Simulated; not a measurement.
**RbPt2: a trial structure relaxed**

Aim: relax RbPt2 from this start, YCd2 type (P-3m1, No. 164), and see where it ends.

Method: DFT PBE, scalar-relativistic, plane waves, PAW.

## Step 1: The system as given

It takes space group P-3m1 (No. 164, trigonal). Conventional cell: a = 4.817 Å, b = 4.817 Å, c = 3.454 Å, α = 90.00°, β = 90.00°, γ = 120.00°. Rb (site symmetry -3m) is surrounded by 12 Pt at 3.23 to 3.31 Å and 2 Rb at 3.45 Å. Around Pt (site symmetry 3m) lie 3 Pt at 2.79 Å.

As a file:

```
Rb Pt
1.0
     4.81710    0.00000    0.00000
    -2.40855    4.17173    0.00000
     0.00000    0.00000    3.45446
Rb Pt
1 2
Direct
  0.00000 0.00000 0.00000
  0.33333 0.66667 0.47830
  0.66667 0.33333 0.52170
```

## Step 2: A first look at the start

Contents of input.yaml:

```yaml
crystal:
  lattice:
    - [4.8170999404, 0.0, 0.0]
    - [-2.4085499702, 4.171730921, 0.0]
    - [0.0, 0.0, 3.4544573822]
  atoms:
    - { symbol: Rb, position: [0.0, 0.0, 0.0] }
    - { symbol: Pt, position: [0.3333333333, 0.6666666667, 0.4783] }
    - { symbol: Pt, position: [0.6666666667, 0.3333333333, 0.5217] }
basis:
  ecutwfc: 420
kpoints:
  mp_grid: { grid: [6, 6, 6] }
hamiltonian:
  xc: pbe
scf:
  occupations: { method: gaussian, width: 0.1 }
  lower_state_search: "off"
output:
  forces: true
  stress: true
  eigenvalues: true
```

Command:

```console
> dft run input.yaml --threads 1 --pin off --max-ram 2560MiB --backend cpu --events-out ev --progress --plain --runs-dir out
```

The log of the run, shortened:

```text
[...]
SCF converged after 7 iterations
Free energy (F): -28311.565150 eV
[...]
E sigma→0 (E₀):  -28311.560765 eV
Entropy (-TS):   -0.008771 eV (-2.924 meV/atom)
Fermi energy:    11.959184 eV
[...]
--- Forces (eV/Å), atoms counted from 1 ---
  atom   1  Rb     0.00000000    -0.00000000     0.00000000
  atom   2  Pt     0.00000000    -0.00000000     0.43054438
  atom   3  Pt     0.00000000     0.00000000    -0.43054438
[...]
--- Stress (GPa, compression-positive) ---
       -1.745885       0.000000      -0.000000
        0.000000      -1.745885      -0.000000
       -0.000000       0.000000      -0.667597
  P = ⅓ Tr σ = -1.3865 GPa (-13.865 kbar)
--- Band table (eV; the first three rows and the last of 34) ---
  k-point 0: bands = ["-85.0339", "-85.0181", "-39.4430", "-39.4430", "-39.2827", "-39.2827", "-39.0784", "-39.0477", "-13.6795", "2.0133", "2.0133", "2.6759", "6.8188", "9.1121", "9.7483", "9.7483", "10.2247", "10.2247", "10.2813", "10.5790", "10.5790", "11.5062", "11.5062", "15.5109", [...]
[...]
```

It took 1.6 s on 1 thread of Intel Xeon 6975P-C (Granite Rapids), shared host; peak memory 0.4 GiB.

The probe gives pressure -1.4 GPa, largest force 0.43 eV/Å, gap on this mesh none (metal). With stress or forces this large, a rough relaxation on a coarse mesh goes ahead of the careful one.

(Part 1 of 3 ends here.)
